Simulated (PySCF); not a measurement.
# CH7AlAsN: core binding energies at several levels of theory, part 2 of 2

PySCF 2.14.0. Atoms count from 0.

## (7) X-ray photoelectron lines: HF, X2C

What the job is given:

```
{"job": {"kind": "xps", "xc": "HF"}, "charge": 0, "multiplicity": 1}
C      1.786778    -0.651594    -1.357586
N      1.328059    -0.236714    -0.276264
Al     0.714773     0.351351     1.292185
As    -1.835467     0.325208     0.356031
H      1.152039    -0.874810    -2.247878
H      2.872541    -0.836032    -1.529247
H      0.848972     1.912625     1.564704
H      0.554628    -0.739216     2.439049
H     -2.230258    -1.039168    -0.164070
H     -3.209058     0.715547     0.875753
H     -1.945023     1.046894    -0.968357
```

With the program's defaults for keys left out, this is: delta-SCF UKS HF, pcX-2 on the ionised atom, pcseg-1 elsewhere, spin-free X2C.

The log of the run:

```text
ground state, core basis on atom 0 (C), 139 functions
  cycle   1  E = -2592.06575918  |g| = 4.45e-01
  cycle   2  E = -2592.11904230  |g| = 2.85e-01
  cycle   3  E = -2592.13689219  |g| = 6.20e-02
  cycle   4  E = -2592.13865009  |g| = 1.39e-02
  cycle   5  E = -2592.13874456  |g| = 5.74e-03
  cycle   6  E = -2592.13876760  |g| = 2.46e-03
  cycle   7  E = -2592.13877221  |g| = 7.01e-04
  cycle   8  E = -2592.13877262  |g| = 1.38e-04
  E(ground) = -2592.13877262 Eh
hole in C 1s of atom 0
  cycle   1  E = -2580.85455825  |g| = 1.48e+00
  cycle   2  E = -2581.15570336  |g| = 8.82e-01
  cycle   3  E = -2581.40346651  |g| = 1.66e-01
  cycle   4  E = -2581.41629194  |g| = 6.13e-02
  cycle   5  E = -2581.41874464  |g| = 2.76e-02
  cycle   6  E = -2581.42090869  |g| = 2.07e-02
  cycle   7  E = -2581.42285010  |g| = 1.83e-02
  cycle   8  E = -2581.42569592  |g| = 1.42e-02
  cycle   9  E = -2581.42778935  |g| = 5.93e-03
  cycle  10  E = -2581.42766697  |g| = 5.12e-03
  cycle  11  E = -2581.42782962  |g| = 1.33e-03
  cycle  12  E = -2581.42783461  |g| = 4.64e-04
  E(ion) = -2581.42783461 Eh   <S^2> = 1.0884   hole on atom = 1.000   binding energy = 291.459 eV
ground state, core basis on atom 1 (N), 139 functions
  cycle   1  E = -2592.15341255  |g| = 3.33e-02
  cycle   2  E = -2592.15354582  |g| = 1.04e-02
  cycle   3  E = -2592.15356353  |g| = 5.72e-03
  cycle   4  E = -2592.15357055  |g| = 4.75e-04
  E(ground) = -2592.15357055 Eh
hole in N 1s of atom 1
  cycle   1  E = -2576.63037839  |g| = 1.85e+00
  cycle   2  E = -2577.00213110  |g| = 1.13e+00
  cycle   3  E = -2577.34485694  |g| = 1.32e-01
  cycle   4  E = -2577.35196127  |g| = 3.42e-02
  cycle   5  E = -2577.35291248  |g| = 1.89e-02
  cycle   6  E = -2577.35377052  |g| = 1.10e-02
  cycle   7  E = -2577.35424370  |g| = 7.12e-03
  cycle   8  E = -2577.35450461  |g| = 3.19e-03
  cycle   9  E = -2577.35456233  |g| = 9.19e-04
  cycle  10  E = -2577.35456535  |g| = 2.54e-04
  E(ion) = -2577.35456535 Eh   <S^2> = 0.8301   hole on atom = 1.000   binding energy = 402.701 eV
ground state, core basis on atom 2 (Al), 150 functions
  cycle   1  E = -2592.18541130  |g| = 6.40e-02
  cycle   2  E = -2592.18561559  |g| = 1.06e-02
  cycle   3  E = -2592.18563055  |g| = 6.81e-03
  cycle   4  E = -2592.18564048  |g| = 7.33e-04
  cycle   5  E = -2592.18564076  |g| = 3.09e-04
  E(ground) = -2592.18564076 Eh
hole in Al 1s of atom 2
  cycle   1  E = -2533.62144629  |g| = 3.96e+00
  cycle   2  E = -2534.52678163  |g| = 9.60e-01
  cycle   3  E = -2534.61316711  |g| = 7.98e-02
  cycle   4  E = -2534.61507835  |g| = 2.90e-02
  cycle   5  E = -2534.61546623  |g| = 5.85e-03
  cycle   6  E = -2534.61549460  |g| = 3.37e-03
  cycle   7  E = -2534.61550462  |g| = 1.45e-03
  cycle   8  E = -2534.61551039  |g| = 7.16e-04
  cycle   9  E = -2534.61551229  |g| = 3.88e-04
  E(ion) = -2534.61551229 Eh   <S^2> = 0.7541   hole on atom = 1.000   binding energy = 1566.563 eV
hole in Al 2p of atom 2
  cycle   1  E = -2589.01358564  |g| = 1.06e+00
  cycle   2  E = -2589.26343716  |g| = 3.42e-01
  cycle   3  E = -2589.28592279  |g| = 4.22e-02
  cycle   4  E = -2589.28666122  |g| = 2.12e-02
  cycle   5  E = -2589.28688804  |g| = 5.16e-03
  cycle   6  E = -2589.28692508  |g| = 3.23e-03
  cycle   7  E = -2589.28694468  |g| = 1.60e-03
  cycle   8  E = -2589.28695359  |g| = 7.03e-04
  cycle   9  E = -2589.28695531  |g| = 4.94e-04
  E(ion) = -2589.28695531 Eh   <S^2> = 0.7576   hole on atom = 1.003   binding energy = 78.877 eV
  2p3/2 = 78.708 eV   2p1/2 = 79.110 eV
```

Run time: 15 s. Hardware: 1 thread of Arm Neoverse V2, shared host; peak memory 0.56 GiB.

The holes in one table. −ε is the ground-state orbital energy:

| hole | stands for | environment | ΔSCF (eV; 2p as the shell's mean) | −ε (eV) | ⟨S²⟩ |
| --- | --- | --- | --- | --- | --- |
| C1s on C0 | C0 | C=N carbon | 291.46 (doubtful) | 307.1 | 1.088 |
| N1s on N1 | N1 | imine nitrogen | 402.70 | 422.4 | 0.830 |
| Al1s on Al2 | Al2 | aluminium bonded to As, N, 2 H | 1566.56 | 1593.6 | 0.754 |
| Al2p on Al2 | Al2 | aluminium bonded to As, N, 2 H | 78.84 | 86.3 | 0.758 |

Doubtful: the ion did not converge, its hole moved, or its ⟨S²⟩ is well above 0.75.

With the spin-orbit splitting: Al2 2p3/2 78.71, 2p1/2 79.11 eV. The table gives each 2p level as the mean over the whole 2p shell (two parts 2p3/2, one part 2p1/2), which differs a little from the single hole in the log.

## (8) Core-electron binding energies: SCAN, X2C

Settings changed since step 7:

```diff
@@ -1,2 +1,2 @@
-{"job": {"kind": "xps", "xc": "HF"}, "charge": 0, "multiplicity": 1}
+{"job": {"kind": "xps", "basis": "pcX-1"}, "charge": 0, "multiplicity": 1}
 C      1.786778    -0.651594    -1.357586
```

Level: delta-SCF UKS SCAN, pcX-1 on the ionised atom, pcseg-1 elsewhere, spin-free X2C.

The log of the run:

```text
ground state, core basis on atom 0 (C), 118 functions
  cycle   1  E = -2595.16951762  |g| = 5.00e-01
  cycle   2  E = -2594.82273674  |g| = 1.21e+00
  cycle   3  E = -2595.22910115  |g| = 1.10e-01
  cycle   4  E = -2595.23219261  |g| = 4.39e-02
  cycle   5  E = -2595.23268154  |g| = 1.57e-02
  cycle   6  E = -2595.23275303  |g| = 4.16e-03
  cycle   7  E = -2595.23276188  |g| = 1.08e-03
  cycle   8  E = -2595.23275664  |g| = 2.50e-04
  E(ground) = -2595.16892482 Eh
hole in C 1s of atom 0
  cycle   1  E = -2583.94489462  |g| = 1.49e+00
  cycle   2  E = -2582.14431123  |g| = 2.08e+00
  cycle   3  E = -2584.13445987  |g| = 7.69e-01
  cycle   4  E = -2584.40593671  |g| = 5.03e-01
  cycle   5  E = -2584.49315131  |g| = 2.21e-01
  cycle   6  E = -2584.51691840  |g| = 2.94e-02
  cycle   7  E = -2584.51767046  |g| = 1.01e-02
  cycle   8  E = -2584.51779914  |g| = 4.81e-03
  cycle   9  E = -2584.51785181  |g| = 3.46e-03
  cycle  10  E = -2584.51788656  |g| = 2.12e-03
  cycle  11  E = -2584.51789777  |g| = 9.26e-04
  cycle  12  E = -2584.51789972  |g| = 4.15e-04
  E(ion) = -2584.45263761 Eh   <S^2> = 0.8174   hole on atom = 1.000   binding energy = 291.605 eV
ground state, core basis on atom 1 (N), 118 functions
  cycle   1  E = -2595.23405222  |g| = 6.96e-02
  cycle   2  E = -2595.22905815  |g| = 1.63e-01
  cycle   3  E = -2595.23501199  |g| = 1.22e-02
  cycle   4  E = -2595.23504403  |g| = 5.61e-03
  cycle   5  E = -2595.23505557  |g| = 1.16e-03
  cycle   6  E = -2595.23505196  |g| = 2.18e-04
  E(ground) = -2595.16938878 Eh
hole in N 1s of atom 1
  cycle   1  E = -2579.68818835  |g| = 1.86e+00
  cycle   2  E = -2577.85534334  |g| = 2.27e+00
  cycle   3  E = -2580.05439387  |g| = 7.45e-01
  cycle   4  E = -2580.35671922  |g| = 3.51e-01
  cycle   5  E = -2580.39332419  |g| = 1.85e-01
  cycle   6  E = -2580.40810412  |g| = 2.53e-02
  cycle   7  E = -2580.40869146  |g| = 6.37e-03
  cycle   8  E = -2580.40874038  |g| = 2.94e-03
  cycle   9  E = -2580.40874735  |g| = 1.67e-03
  cycle  10  E = -2580.40875611  |g| = 6.62e-04
  cycle  11  E = -2580.40875867  |g| = 2.28e-04
  E(ion) = -2580.34354794 Eh   <S^2> = 0.7820   hole on atom = 1.000   binding energy = 403.432 eV
ground state, core basis on atom 2 (Al), 130 functions
  cycle   1  E = -2595.30870341  |g| = 1.60e-01
  cycle   2  E = -2595.30640679  |g| = 1.14e-01
  cycle   3  E = -2595.30524906  |g| = 1.30e-01
  cycle   4  E = -2595.30930511  |g| = 1.14e-02
  cycle   5  E = -2595.30932347  |g| = 2.93e-03
  cycle   6  E = -2595.30932808  |g| = 3.01e-04
  E(ground) = -2595.20993241 Eh
hole in Al 1s of atom 2
  cycle   1  E = -2536.74691899  |g| = 3.97e+00
  cycle   2  E = -2536.88918367  |g| = 1.98e+00
  cycle   3  E = -2537.35732543  |g| = 7.59e-01
  cycle   4  E = -2537.66976305  |g| = 3.72e-01
  cycle   5  E = -2537.74109593  |g| = 1.67e-01
  cycle   6  E = -2537.75143158  |g| = 8.32e-02
  cycle   7  E = -2537.75477517  |g| = 1.93e-02
  cycle   8  E = -2537.75506320  |g| = 3.79e-03
  cycle   9  E = -2537.75507204  |g| = 1.14e-03
  cycle  10  E = -2537.75507347  |g| = 3.01e-04
  E(ion) = -2537.66008051 Eh   <S^2> = 0.7522   hole on atom = 1.000   binding energy = 1566.011 eV
hole in Al 2p of atom 2
  cycle   1  E = -2592.08301244  |g| = 1.07e+00
  cycle   2  E = -2591.96521791  |g| = 9.64e-01
  cycle   3  E = -2592.29180294  |g| = 3.36e-01
  cycle   4  E = -2592.36138340  |g| = 1.18e-01
  cycle   5  E = -2592.36387405  |g| = 9.29e-02
  cycle   6  E = -2592.36784051  |g| = 2.91e-02
  cycle   7  E = -2592.36836231  |g| = 4.86e-03
  cycle   8  E = -2592.36838264  |g| = 1.35e-03
  cycle   9  E = -2592.36838383  |g| = 4.78e-04
  E(ion) = -2592.27646815 Eh   <S^2> = 0.7535   hole on atom = 1.003   binding energy = 79.824 eV
  2p3/2 = 79.444 eV   2p1/2 = 79.952 eV
```

Run time: 14 s. Hardware: 1 thread of Arm Neoverse V2, shared host; peak memory 0.48 GiB.

Binding energies by hole, beside the orbital energy of the ground state; the difference holds orbital relaxation and, for a density functional, its self-interaction error:

| hole | stands for | environment | ΔSCF (eV; 2p as the shell's mean) | −ε (eV) | ⟨S²⟩ |
| --- | --- | --- | --- | --- | --- |
| C1s on C0 | C0 | C=N carbon | 291.61 | 274.8 | 0.817 |
| N1s on N1 | N1 | imine nitrogen | 403.43 | 384.9 | 0.782 |
| Al1s on Al2 | Al2 | aluminium bonded to As, N, 2 H | 1566.01 | 1517.5 | 0.752 |
| Al2p on Al2 | Al2 | aluminium bonded to As, N, 2 H | 79.61 | 70.1 | 0.754 |

With the spin-orbit splitting: Al2 2p3/2 79.44, 2p1/2 79.95 eV. The table gives each 2p level as the mean over the whole 2p shell (two parts 2p3/2, one part 2p1/2), which differs a little from the single hole in the log.

## (9) Core-electron binding energies: SCAN, X2C

Settings changed since step 8:

```diff
@@ -1,2 +1,2 @@
-{"job": {"kind": "xps", "basis": "pcX-1"}, "charge": 0, "multiplicity": 1}
+{"job": {"kind": "xps", "basis": "def2-TZVP"}, "charge": 0, "multiplicity": 1}
 C      1.786778    -0.651594    -1.357586
```

With the program's defaults for keys left out, this is: delta-SCF UKS SCAN, def2-TZVP on the ionised atom, pcseg-1 elsewhere, spin-free X2C.

The log of the run:

```text
ground state, core basis on atom 0 (C), 125 functions
  cycle   1  E = -2595.18777610  |g| = 5.02e-01
  cycle   2  E = -2594.82738728  |g| = 1.23e+00
  cycle   3  E = -2595.24815698  |g| = 1.15e-01
  cycle   4  E = -2595.25148673  |g| = 4.84e-02
  cycle   5  E = -2595.25206745  |g| = 1.76e-02
  cycle   6  E = -2595.25215676  |g| = 4.25e-03
  cycle   7  E = -2595.25216707  |g| = 1.11e-03
  cycle   8  E = -2595.25217003  |g| = 2.63e-04
  E(ground) = -2595.18884222 Eh
hole in C 1s of atom 0
  cycle   1  E = -2583.96267699  |g| = 1.46e+00
  cycle   2  E = -2582.18190294  |g| = 1.94e+00
  cycle   3  E = -2584.05922252  |g| = 8.37e-01
  cycle   4  E = -2584.41292864  |g| = 4.89e-01
  cycle   5  E = -2584.49287332  |g| = 2.45e-01
  cycle   6  E = -2584.52197929  |g| = 3.35e-02
  cycle   7  E = -2584.52284797  |g| = 1.12e-02
  cycle   8  E = -2584.52298294  |g| = 5.38e-03
  cycle   9  E = -2584.52304285  |g| = 3.87e-03
  cycle  10  E = -2584.52308566  |g| = 2.58e-03
  cycle  11  E = -2584.52310670  |g| = 1.09e-03
  cycle  12  E = -2584.52310916  |g| = 5.50e-04
  cycle  13  E = -2584.52310912  |g| = 3.48e-04
  E(ion) = -2584.45797389 Eh   <S^2> = 0.8153   hole on atom = 1.000   binding energy = 292.002 eV
ground state, core basis on atom 1 (N), 125 functions
  cycle   1  E = -2595.26553865  |g| = 2.87e-02
  cycle   2  E = -2595.26502340  |g| = 5.63e-02
  cycle   3  E = -2595.26569530  |g| = 1.02e-02
  cycle   4  E = -2595.26572076  |g| = 2.43e-03
  cycle   5  E = -2595.26572541  |g| = 8.61e-04
  cycle   6  E = -2595.26572341  |g| = 1.65e-04
  E(ground) = -2595.20067223 Eh
hole in N 1s of atom 1
  cycle   1  E = -2579.71326220  |g| = 1.81e+00
  cycle   2  E = -2577.90444002  |g| = 2.09e+00
  cycle   3  E = -2579.97527376  |g| = 8.43e-01
  cycle   4  E = -2580.37474127  |g| = 3.16e-01
  cycle   5  E = -2580.39992498  |g| = 1.99e-01
  cycle   6  E = -2580.41748874  |g| = 3.28e-02
  cycle   7  E = -2580.41855303  |g| = 6.31e-03
  cycle   8  E = -2580.41860131  |g| = 3.35e-03
  cycle   9  E = -2580.41861641  |g| = 1.90e-03
  cycle  10  E = -2580.41862562  |g| = 7.54e-04
  cycle  11  E = -2580.41862520  |g| = 2.54e-04
  E(ion) = -2580.35354837 Eh   <S^2> = 0.7821   hole on atom = 1.000   binding energy = 404.011 eV
ground state, core basis on atom 2 (Al), 127 functions
  cycle   1  E = -2595.27431812  |g| = 3.63e-02
  cycle   2  E = -2595.27411757  |g| = 4.13e-02
  cycle   3  E = -2595.27435418  |g| = 2.39e-02
  cycle   4  E = -2595.27448845  |g| = 1.36e-03
  cycle   5  E = -2595.27448690  |g| = 1.03e-03
  cycle   6  E = -2595.27448701  |g| = 1.55e-04
  E(ground) = -2595.17632628 Eh
hole in Al 1s of atom 2
  cycle   1  E = -2536.69927987  |g| = 2.90e+00
  cycle   2  E = -2536.82815268  |g| = 1.68e+00
  cycle   3  E = -2537.31398524  |g| = 6.47e-01
  cycle   4  E = -2537.58804045  |g| = 2.45e-01
  cycle   5  E = -2537.60203227  |g| = 1.92e-01
  cycle   6  E = -2537.61930567  |g| = 5.14e-02
  cycle   7  E = -2537.62094240  |g| = 9.01e-03
  cycle   8  E = -2537.62099864  |g| = 2.67e-03
  cycle   9  E = -2537.62100480  |g| = 8.08e-04
  cycle  10  E = -2537.62100465  |g| = 2.57e-04
  E(ion) = -2537.52702381 Eh   <S^2> = 0.7520   hole on atom = 1.000   binding energy = 1568.717 eV
hole in Al 2p of atom 2
  cycle   1  E = -2592.04801032  |g| = 1.05e+00
  cycle   2  E = -2591.93373734  |g| = 9.07e-01
  cycle   3  E = -2592.24001410  |g| = 3.60e-01
  cycle   4  E = -2592.32159102  |g| = 1.17e-01
  cycle   5  E = -2592.32429955  |g| = 8.80e-02
  cycle   6  E = -2592.32791107  |g| = 2.47e-02
  cycle   7  E = -2592.32832563  |g| = 3.95e-03
  cycle   8  E = -2592.32833732  |g| = 1.29e-03
  cycle   9  E = -2592.32833930  |g| = 4.54e-04
  E(ion) = -2592.23792741 Eh   <S^2> = 0.7536   hole on atom = 1.004   binding energy = 79.958 eV
  2p3/2 = 79.582 eV   2p1/2 = 80.085 eV
```

It took 16 s on 1 thread of Arm Neoverse V2, shared host; peak memory 0.48 GiB.

Binding energies by hole, beside the orbital energy of the ground state; the difference holds orbital relaxation and, for a density functional, its self-interaction error:

| hole | stands for | environment | ΔSCF (eV; 2p as the shell's mean) | −ε (eV) | ⟨S²⟩ |
| --- | --- | --- | --- | --- | --- |
| C1s on C0 | C0 | C=N carbon | 292.00 | 274.8 | 0.815 |
| N1s on N1 | N1 | imine nitrogen | 404.01 | 385.0 | 0.782 |
| Al1s on Al2 | Al2 | aluminium bonded to As, N, 2 H | 1568.72 | 1518.2 | 0.752 |
| Al2p on Al2 | Al2 | aluminium bonded to As, N, 2 H | 79.75 | 70.1 | 0.754 |

With the spin-orbit splitting: Al2 2p3/2 79.58, 2p1/2 80.09 eV. The table gives each 2p level as the mean over the whole 2p shell (two parts 2p3/2, one part 2p1/2), which differs a little from the single hole in the log.

## (10) X-ray photoelectron lines: SCAN, non-relativistic

Settings changed since step 9:

```diff
@@ -1,2 +1,2 @@
-{"job": {"kind": "xps", "basis": "def2-TZVP"}, "charge": 0, "multiplicity": 1}
+{"job": {"kind": "xps", "x2c": false}, "charge": 0, "multiplicity": 1}
 C      1.786778    -0.651594    -1.357586
```

Level: delta-SCF UKS SCAN, pcX-2 on the ionised atom, pcseg-1 elsewhere, non-relativistic.

The log of the run:

```text
ground state, core basis on atom 0 (C), 139 functions
  cycle   1  E = -2575.21980144  |g| = 5.10e-01
  cycle   2  E = -2574.84337629  |g| = 1.25e+00
  cycle   3  E = -2575.28066163  |g| = 1.17e-01
  cycle   4  E = -2575.28401396  |g| = 4.96e-02
  cycle   5  E = -2575.28459677  |g| = 1.97e-02
  cycle   6  E = -2575.28470927  |g| = 3.70e-03
  cycle   7  E = -2575.28471454  |g| = 1.01e-03
  cycle   8  E = -2575.28471526  |g| = 2.34e-04
  E(ground) = -2575.22067208 Eh
hole in C 1s of atom 0
  cycle   1  E = -2563.99718521  |g| = 1.49e+00
  cycle   2  E = -2562.15501009  |g| = 2.12e+00
  cycle   3  E = -2564.20701245  |g| = 7.52e-01
  cycle   4  E = -2564.45987337  |g| = 5.08e-01
  cycle   5  E = -2564.55093710  |g| = 2.19e-01
  cycle   6  E = -2564.57327152  |g| = 3.08e-02
  cycle   7  E = -2564.57405404  |g| = 1.21e-02
  cycle   8  E = -2564.57422101  |g| = 5.55e-03
  cycle   9  E = -2564.57428401  |g| = 4.09e-03
  cycle  10  E = -2564.57433332  |g| = 2.49e-03
  cycle  11  E = -2564.57434757  |g| = 1.07e-03
  cycle  12  E = -2564.57434818  |g| = 5.20e-04
  cycle  13  E = -2564.57434984  |g| = 2.45e-04
  E(ion) = -2564.50876854 Eh   <S^2> = 0.8252   hole on atom = 1.000   binding energy = 291.486 eV
ground state, core basis on atom 1 (N), 139 functions
  cycle   1  E = -2575.29874949  |g| = 5.07e-02
  cycle   2  E = -2575.29831608  |g| = 5.25e-02
  cycle   3  E = -2575.29856923  |g| = 3.80e-02
  cycle   4  E = -2575.29889800  |g| = 4.68e-03
  cycle   5  E = -2575.29890441  |g| = 6.31e-04
  cycle   6  E = -2575.29890520  |g| = 1.24e-04
  E(ground) = -2575.23326830 Eh
hole in N 1s of atom 1
  cycle   1  E = -2559.75423415  |g| = 1.86e+00
  cycle   2  E = -2557.89854357  |g| = 2.30e+00
  cycle   3  E = -2560.14136658  |g| = 7.30e-01
  cycle   4  E = -2560.42300883  |g| = 3.70e-01
  cycle   5  E = -2560.46643747  |g| = 1.84e-01
  cycle   6  E = -2560.48066376  |g| = 2.49e-02
  cycle   7  E = -2560.48123369  |g| = 7.44e-03
  cycle   8  E = -2560.48129729  |g| = 3.27e-03
  cycle   9  E = -2560.48131325  |g| = 2.02e-03
  cycle  10  E = -2560.48132150  |g| = 7.78e-04
  cycle  11  E = -2560.48132061  |g| = 2.45e-04
  E(ion) = -2560.41592838 Eh   <S^2> = 0.7850   hole on atom = 1.000   binding energy = 403.200 eV
ground state, core basis on atom 2 (Al), 150 functions
  cycle   1  E = -2575.31549398  |g| = 3.33e-02
  cycle   2  E = -2575.31514812  |g| = 4.43e-02
  cycle   3  E = -2575.31552959  |g| = 2.10e-02
  cycle   4  E = -2575.31563061  |g| = 3.49e-03
  cycle   5  E = -2575.31563447  |g| = 5.49e-04
  cycle   6  E = -2575.31563384  |g| = 1.47e-04
  E(ground) = -2575.21755462 Eh
hole in Al 1s of atom 2
  cycle   1  E = -2516.87858591  |g| = 3.95e+00
  cycle   2  E = -2516.98922545  |g| = 2.00e+00
  cycle   3  E = -2517.47022817  |g| = 7.76e-01
  cycle   4  E = -2517.79114841  |g| = 3.91e-01
  cycle   5  E = -2517.86564456  |g| = 1.88e-01
  cycle   6  E = -2517.87945347  |g| = 8.37e-02
  cycle   7  E = -2517.88286883  |g| = 2.10e-02
  cycle   8  E = -2517.88320070  |g| = 4.21e-03
  cycle   9  E = -2517.88321354  |g| = 1.28e-03
  cycle  10  E = -2517.88321113  |g| = 3.08e-04
  E(ion) = -2517.78763941 Eh   <S^2> = 0.7522   hole on atom = 1.000   binding energy = 1562.748 eV
hole in Al 2p of atom 2
  cycle   1  E = -2572.09299790  |g| = 1.07e+00
  cycle   2  E = -2571.96129434  |g| = 9.86e-01
  cycle   3  E = -2572.30108585  |g| = 3.44e-01
  cycle   4  E = -2572.37129443  |g| = 1.29e-01
  cycle   5  E = -2572.37441214  |g| = 9.91e-02
  cycle   6  E = -2572.37889802  |g| = 3.03e-02
  cycle   7  E = -2572.37946792  |g| = 5.53e-03
  cycle   8  E = -2572.37948719  |g| = 1.49e-03
  cycle   9  E = -2572.37948961  |g| = 4.92e-04
  E(ion) = -2572.28862801 Eh   <S^2> = 0.7538   hole on atom = 1.003   binding energy = 79.700 eV
  2p3/2 = 79.326 eV   2p1/2 = 79.829 eV
```

Run time: 17 s. Hardware: 1 thread of Arm Neoverse V2, shared host; peak memory 0.53 GiB.

The holes in one table. −ε is the ground-state orbital energy:

```csv
hole,stands for,environment,ΔSCF (eV; 2p as the shell's mean),−ε (eV),⟨S²⟩
C1s on C0,C0,C=N carbon,291.49,274.8,0.825
N1s on N1,N1,imine nitrogen,403.20,384.9,0.785
Al1s on Al2,Al2,"aluminium bonded to As, N, 2 H",1562.75,1514.4,0.752
Al2p on Al2,Al2,"aluminium bonded to As, N, 2 H",79.49,70.0,0.754
```

With the spin-orbit splitting: Al2 2p3/2 79.33, 2p1/2 79.83 eV. The table gives each 2p level as the mean over the whole 2p shell (two parts 2p3/2, one part 2p1/2), which differs a little from the single hole in the log.

## (11) Outcome

The summary covers parts 1 to 2.

```
                                           quantity                 value
               rotational constants (main isotopes)  5.65, 1.52, 1.23 GHz
                   C1s binding energies, SCAN/pcX-2          C0 291.60 eV
                   N1s binding energies, SCAN/pcX-2          N1 403.42 eV
                  Al1s binding energies, SCAN/pcX-2        Al2 1565.93 eV
                  Al2p binding energies, SCAN/pcX-2          Al2 79.47 eV
                  C1s binding energies, B3LYP/pcX-2          C0 291.77 eV
                  N1s binding energies, B3LYP/pcX-2          N1 403.39 eV
                 Al1s binding energies, B3LYP/pcX-2        Al2 1564.90 eV
                 Al2p binding energies, B3LYP/pcX-2          Al2 79.66 eV
                   C1s binding energies, PBE0/pcX-2          C0 291.18 eV
                   N1s binding energies, PBE0/pcX-2          N1 402.90 eV
                  Al1s binding energies, PBE0/pcX-2        Al2 1564.01 eV
                  Al2p binding energies, PBE0/pcX-2          Al2 79.30 eV
                    C1s binding energies, PBE/pcX-2          C0 290.68 eV
                    N1s binding energies, PBE/pcX-2          N1 402.64 eV
                   Al1s binding energies, PBE/pcX-2        Al2 1563.02 eV
                   Al2p binding energies, PBE/pcX-2          Al2 79.06 eV
                     N1s binding energies, HF/pcX-2          N1 402.70 eV
                    Al1s binding energies, HF/pcX-2        Al2 1566.56 eV
                    Al2p binding energies, HF/pcX-2          Al2 78.84 eV
                   C1s binding energies, SCAN/pcX-1          C0 291.61 eV
                   N1s binding energies, SCAN/pcX-1          N1 403.43 eV
                  Al1s binding energies, SCAN/pcX-1        Al2 1566.01 eV
                  Al2p binding energies, SCAN/pcX-1          Al2 79.61 eV
               C1s binding energies, SCAN/def2-TZVP          C0 292.00 eV
               N1s binding energies, SCAN/def2-TZVP          N1 404.01 eV
              Al1s binding energies, SCAN/def2-TZVP        Al2 1568.72 eV
              Al2p binding energies, SCAN/def2-TZVP          Al2 79.75 eV
 C1s binding energies, SCAN/pcX-2, non-relativistic          C0 291.49 eV
 N1s binding energies, SCAN/pcX-2, non-relativistic          N1 403.20 eV
Al1s binding energies, SCAN/pcX-2, non-relativistic        Al2 1562.75 eV
Al2p binding energies, SCAN/pcX-2, non-relativistic          Al2 79.49 eV
```

**Reading.** Over 18 steps the energy fell by 0.816 eV; of the close pairs, Al2–As3 changed most, 2.580 to 2.717 Å.
